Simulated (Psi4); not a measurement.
**CCSD(T)/6-31G(d) (spherical functions) run of Si2H4F2 (SMILES F[SiH2][SiH2]F)**

Aim: the vertical singlet–triplet gap of Si2H4F2 at CCSD(T)/6-31G* (spherical functions), from 2 runs. 

The results are computed with Psi4 1.11.

### Step 1. The molecule

Si2H4F2: 8 atoms, total charge 0, spin state singlet. As SMILES, `F[SiH2][SiH2]F`. Geometry: relaxed at PBE0-D4/def2-TZVP. This is one conformer, not always the lowest.

Bond lengths: F1–Si2 1.605 Å, Si2–Si3 2.350 Å, Si3–F4 1.605 Å, Si2–H5 1.485 Å, Si2–H6 1.487 Å, Si3–H7 1.487 Å, Si3–H8 1.485 Å. Some angles: F1–Si2–Si3 110.4°, Si2–Si3–F4 110.4°, F1–Si2–H5 108.0°, F1–Si2–H6 108.1°, Si3–Si2–H5 111.7°, Si3–Si2–H6 109.2°, Si2–Si3–H7 109.2°, Si2–Si3–H8 111.7°, F4–Si3–H7 108.1°, F4–Si3–H8 108.0°.

### Step 2. A single-point energy at CCSD(T)/6-31G(d) (spherical functions)

Input file f2h4si2.py:

```python
import psi4

psi4.set_memory('2200 MB')
psi4.set_num_threads(1)
psi4.set_output_file('run.log', False)

geom = psi4.geometry("""
0 1
F     -1.934800     1.205800    -0.274500
Si    -0.357800     1.128100     0.012400
Si     0.358600    -1.109600     0.044100
F      0.281000    -1.742000    -1.428800
H      0.340100     1.914200    -1.037000
H     -0.099800     1.743700     1.341600
H      1.774800    -1.164000     0.495400
H     -0.477100    -1.941900     0.946800
symmetry c1
no_reorient
no_com
""")

psi4.set_options({
    'basis': '6-31G*',
    'puream': True,
    'e_convergence': 1e-09,
    'd_convergence': 1e-08,
    'scf_type': 'pk',
    'num_frozen_docc': 12,
})

e_tot, wfn = psi4.energy('ccsd(t)', return_wfn=True)
print('E =', round(e_tot, 9))
for k, v in sorted(psi4.core.scalar_variables().items()):
    print(f'{k:45s} {v:18.10f}')
```

Launch:

```console
$ python f2h4si2.py
```

run.log:

```text
[...]
  Running in c1 symmetry.
[...]
  Nuclear repulsion =  221.605031983874795
[...]
  Multiplicity = 1
[...]
  Nalpha       = 25
  Nbeta        = 25
[...]
    Number of basis functions: 72
[...]
   @RHF iter   1:  -779.06072964215423   -1.00559e+00   5.63519e-03 DIIS/ADIIS
[...]
   @RHF iter  10:  -779.14077017844852   -1.36424e-12   5.95407e-09 DIIS
[...]
    Orbital Energies [Eh]
    ---------------------
    Doubly Occupied:
       1A    -68.808804     2A    -68.808787     3A    -26.285045
       4A    -26.285030     5A     -6.167494     6A     -6.167359
       7A     -4.274118     8A     -4.274039     9A     -4.272686
      10A     -4.272682    11A     -4.272653    12A     -4.272033
      13A     -1.581337    14A     -1.580821    15A     -0.791446
      16A     -0.750474    17A     -0.667644    18A     -0.665475
      19A     -0.662391    20A     -0.658651    21A     -0.646364
      22A     -0.601061    23A     -0.496768    24A     -0.490418
      25A     -0.417075
[...]
  @RHF Final Energy:  -779.14077017844852
   => Energetics <=
    Nuclear Repulsion Energy =            221.6050319838747953
    One-Electron Energy =               -1525.1502917183468071
    Two-Electron Energy =                 524.4044895560234636
    Total Energy =                       -779.1407701784485198
[...]
 Multipole Moments:
 ------------------------------------------------------------------------------------
     Multipole            Electronic (a.u.)      Nuclear  (a.u.)        Total (a.u.)
 ------------------------------------------------------------------------------------
 L = 1.  Multiply by 2.5417464519 to convert [e a0] to [Debye]
 Dipole X            :         25.7609865          -25.1994979            0.5614886
 Dipole Y            :          7.7751810           -7.5868724            0.1883085
 Dipole Z            :         24.7705866          -24.1731876            0.5973990
 Magnitude           :                                                    0.8411986
[...]
      * MP2 total energy                      = -779.636982923078676
[...]
      * CCSD total energy                     = -779.668764225069594
[...]
      * CCSD(T) total energy                  = -779.678719340274597
```

The script printed:

```text
E = -779.67871934
(T) CORRECTION ENERGY                              -0.0099551152
CC D1 DIAGNOSTIC                                    0.0300355936
CC D2 DIAGNOSTIC                                    0.1432969212
CC NEW D1 DIAGNOSTIC                                0.0300355936
CC T1 DIAGNOSTIC                                    0.0128105937
CCSD CORRELATION ENERGY                            -0.5279940466
CCSD DOUBLES ENERGY                                -0.5279940466
CCSD ITERATIONS                                    16.0000000000
CCSD OPPOSITE-SPIN CORRELATION ENERGY              -0.4149974153
CCSD SAME-SPIN CORRELATION ENERGY                  -0.1129966314
CCSD SINGLES ENERGY                                 0.0000000000
CCSD TOTAL ENERGY                                -779.6687642251
CCSD(T) CORRELATION ENERGY                         -0.5379491618
CCSD(T) TOTAL ENERGY                             -779.6787193403
CURRENT CORRELATION ENERGY                         -0.5379491618
CURRENT ENERGY                                   -779.6787193403
CURRENT REFERENCE ENERGY                         -779.1407701784
DD SOLVATION ENERGY                                 0.0000000000
HF KINETIC ENERGY                                 779.2917144242
HF POTENTIAL ENERGY                             -1558.4324846026
HF TOTAL ENERGY                                  -779.1407701784
HF VIRIAL RATIO                                     1.9998063059
MP2 CORRELATION ENERGY                             -0.4962127446
MP2 DOUBLES ENERGY                                 -0.4962127446
MP2 OPPOSITE-SPIN CORRELATION ENERGY               -0.3719917997
MP2 SAME-SPIN CORRELATION ENERGY                   -0.1242209449
MP2 SINGLES ENERGY                                 -0.0000000000
MP2 TOTAL ENERGY                                 -779.6369829231
NUCLEAR REPULSION ENERGY                          221.6050319839
ONE-ELECTRON ENERGY                             -1525.1502917183
PCM POLARIZATION ENERGY                             0.0000000000
PE ENERGY                                           0.0000000000
SCF ITERATION ENERGY                             -779.1407701784
SCF ITERATIONS                                     10.0000000000
SCF TOTAL ENERGY                                 -779.1407701784
TWO-ELECTRON ENERGY                               524.4044895560
```

Wall time 16 s (1 thread of AMD EPYC 7B13 (Zen 3), shared host); peak memory 0.36 GiB.

### Step 3. The triplet, same level

Input file job.json:

```json
{
 "schema_name": "qcschema_input",
 "schema_version": 1,
 "molecule": {
  "schema_name": "qcschema_molecule",
  "schema_version": 2,
  "symbols": ["F", "Si", "Si", "F", "H", "H", "H", "H"],
  "geometry": [-3.65624211, 2.27863176, -0.51872982, -0.67614401, 2.13180004, 0.0234326, 0.67765579, -2.09684011, 0.08333692, 0.53101304, -3.29190291, -2.70004069, 0.64269585, 3.61731375, -1.95964599, -0.18859467, 3.29511544, 2.53525657, 3.35388593, -2.19964121, 0.93617032, -0.90158833, -3.66965916, 1.78919269],
  "molecular_charge": 0,
  "molecular_multiplicity": 3,
  "fix_symmetry": "c1",
  "fix_com": true,
  "fix_orientation": true
 },
 "driver": "energy",
 "model": {
  "method": "ccsd(t)",
  "basis": "6-31G*"
 },
 "keywords": {
  "reference": "uhf",
  "puream": true,
  "e_convergence": 1e-09,
  "d_convergence": 1e-08,
  "scf_type": "pk",
  "num_frozen_docc": 12,
  "maxiter": 100
 }
}
```

Launch:

```console
$ psi4 --qcschema job.json -n 1 --memory 2200MB
```

stdout:

```text
[...]
  Running in c1 symmetry.
[...]
  Nuclear repulsion =  221.605032025805230
[...]
  Multiplicity = 3
[...]
  Nalpha       = 26
  Nbeta        = 24
[...]
    Number of basis functions: 72
[...]
   @UHF iter   1:  -778.80693859424287   -7.51799e-01   5.87424e-03 DIIS/ADIIS
[...]
   @UHF iter  16:  -778.90923141511860   -3.06954e-12   6.17356e-09 DIIS
[...]
   @S^2 Observed:                2.005672596E+00
[...]
    Orbital Energies [Eh]
    ---------------------
    Alpha Occupied:
       1A    -68.857951     2A    -68.857924     3A    -26.298147
       4A    -26.298119     5A     -6.212853     6A     -6.212668
       7A     -4.324721     8A     -4.323870     9A     -4.318551
      10A     -4.318498    11A     -4.315643    12A     -4.315618
      13A     -1.598606    14A     -1.597955    15A     -0.851409
      16A     -0.770731    17A     -0.691419    18A     -0.686866
      19A     -0.680024    20A     -0.675187    21A     -0.671060
      22A     -0.626608    23A     -0.525940    24A     -0.521910
      25A     -0.501370    26A     -0.168956
    Alpha Virtual:
[...]
  @UHF Final Energy:  -778.90923141511860
   => Energetics <=
    Nuclear Repulsion Energy =            221.6050320258052295
    One-Electron Energy =               -1523.6742394754269299
    Two-Electron Energy =                 523.1599760345030745
    Total Energy =                       -778.9092314151185974
  UHF NO Occupations:
  HONO-2 :   24  A 1.9988054
  HONO-1 :   25  A 1.0000000
[...]
 Multipole Moments:
 ------------------------------------------------------------------------------------
     Multipole            Electronic (a.u.)      Nuclear  (a.u.)        Total (a.u.)
 ------------------------------------------------------------------------------------
 L = 1.  Multiply by 2.5417464519 to convert [e a0] to [Debye]
 Dipole X            :         25.8772186          -25.1994979            0.6777207
 Dipole Y            :          7.8143707           -7.5868725            0.2274982
 Dipole Z            :         24.8942099          -24.1731877            0.7210221
 Magnitude           :                                                    1.0153491
[...]
      * MP2 total energy                      = -779.410869053176953
[...]
      * CCSD total energy                     = -779.443615477355479
[...]
      * CCSD(T) total energy                     = -779.455776711446561
[...]
```

The result, in JSON:

```text
{
 "driver": "energy",
 "model": {
  "method": "ccsd(t)",
  "basis": "6-31G*"
 },
 "success": true,
 "return_result": -779.4557767114466,
 "properties": {
  "calcinfo_nbasis": 72,
  "calcinfo_nmo": 72,
  "calcinfo_nalpha": 26,
  "calcinfo_nbeta": 24,
  "calcinfo_natom": 8,
  "nuclear_repulsion_energy": 221.60503202580523,
  "return_energy": -779.4557767114466,
  "scf_one_electron_energy": -1523.674239475427,
  "scf_two_electron_energy": 523.1599760345031,
  "scf_dipole_moment": [0.6777207064171016, 0.22749822880673243, 0.7210221497346119],
  "scf_total_energy": -778.9092314151186,
  "scf_iterations": 16,
  "mp2_same_spin_correlation_energy": -0.13117184641866786,
  "mp2_opposite_spin_correlation_energy": -0.37046579163985294,
  "mp2_singles_energy": -2.3273871727472207e-27,
  "mp2_doubles_energy": -0.5016376380585208,
  "mp2_correlation_energy": -0.5016376380585208,
  "mp2_total_energy": -779.410869053177,
  "ccsd_same_spin_correlation_energy": -0.1203536144886238,
  "ccsd_opposite_spin_correlation_energy": -0.414030447748426,
  "ccsd_singles_energy": 8.61763941156432e-17,
  "ccsd_doubles_energy": -0.5343840622370498,
  "ccsd_correlation_energy": -0.5343840622370497,
  "ccsd_total_energy": -779.4436154773555,
  "ccsd_iterations": 25,
  "ccsd_prt_pr_correlation_energy": -0.5465452963280354,
  "ccsd_prt_pr_total_energy": -779.4557767114466
 }
}
```

Wall time 59 s (1 thread of AMD EPYC 7B13 (Zen 3), shared host); peak memory 0.37 GiB.

### Step 4. Results

At CCSD(T)/6-31G* (spherical functions), 12 core orbitals frozen:

```
                                                           quantity          value
                                              singlet: total energy  -779.67872 Eh
                       singlet: HOMO energy (Hartree–Fock orbitals)      -11.35 eV
                       singlet: LUMO energy (Hartree–Fock orbitals)        2.67 eV
                     singlet: HOMO–LUMO gap (Hartree–Fock orbitals)       14.02 eV
              singlet: correlation energy (12 core orbitals frozen)     -537.9 mEh
                                            singlet: (T) correction      -9.96 mEh
                                             singlet: T1 diagnostic          0.013
                                              triplet: total energy  -779.45578 Eh
triplet: HOMO energy (Hartree–Fock orbitals) (highest over α and β)       -4.60 eV
 triplet: LUMO energy (Hartree–Fock orbitals) (lowest over α and β)       -2.74 eV
              triplet: correlation energy (12 core orbitals frozen)     -546.5 mEh
                                            triplet: (T) correction     -12.16 mEh
                         triplet: ⟨S²⟩ of the reference determinant          2.006
                                             triplet: T1 diagnostic          0.030
                   vertical energy of the triplet above the singlet       6.067 eV
```

**Reading.** At this shape the triplet lies 6.07 eV (585 kJ/mol) above the singlet. The triples (singlet) make up 1.9 % of the correlation energy. The triples (triplet) make up 2.2 % of the correlation energy.
